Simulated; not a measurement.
# GaN: the cost of one run

Program: an electronic-structure code. Level of theory: DFT LDA, scalar-relativistic, plane waves, PAW. These are calculated values, not measurements.

28 further runs of the same task are left out: 28 set aside as unsound or not needed.

### Step 1. The starting structure

It takes space group P3m1 (No. 156, trigonal). Conventional cell: a = 2.917 Å, b = 2.917 Å, c = 28.000 Å, α = 90.00°, β = 90.00°, γ = 120.00°. Around Ga (site symmetry 3m) lie 3 N at 1.71 Å. N (site symmetry 3m) is surrounded by 3 Ga at 1.71 Å.

Structure file:

```
Ga N
1.0
     2.91700    0.00000    0.00000
    -1.45850    2.52620    0.00000
     0.00000    0.00000   28.00000
Ga N
1 1
Cartesian
  0.0000 1.6841 14.1430
  1.4585 0.8421 13.8570
```

This is the geometry of the first run shown, built on a cell relaxed beforehand with the same method.

### Step 2. Plan of the line

Atoms count from 1 in the order of the input.

The lattice constant and the buckling of a sheet are varied, nothing relaxed.

- lattice constant a of the sheet (both vectors scaled alike): 8 values from 2.917 to 3.343 Å
- buckling: height of Ga1 above N2: 8 values from 0.000 to 1.000 Å

Nothing else is relaxed. Points are written as (first, second).

### Step 3. The run at (2.917 Å, 0.286 Å)

The sheet is isolated along c: the input cuts the Coulomb interaction between periodic copies.

Input file input.yaml:

```yaml
crystal:
  lattice:
    - [2.917, 0.0, 0.0]
    - [-1.4585, 2.5261961029, 0.0]
    - [0.0, 0.0, 28.0]
  atoms:
    - { symbol: Ga, position: [0.3333333333, 0.6666666667, 0.5051071429] }
    - { symbol: "N", position: [0.6666666667, 0.3333333333, 0.4948928571] }
  periodic: [true, true, false]
basis:
  ecutwfc: 420
kpoints:
  mp_grid: { grid: [12, 12, 1] }
hamiltonian:
  xc: lda
scf:
  occupations: { method: gaussian, width: 0.02 }
output:
  forces: true
  stress: true
  eigenvalues: true
  write_density: true
  write_potential: true
  elf: true
  volumetric_format: npy
```

Started as:

```sh
> dft run input.yaml --threads 4 --pin off --max-ram 12288MiB --backend cpu --events-out ev --progress --plain --runs-dir out
```

What time and memory should one allow on 4 threads of AMD EPYC 9R45 (Zen 5), shared host?

About 1 s, with a peak of 0.49 GiB.
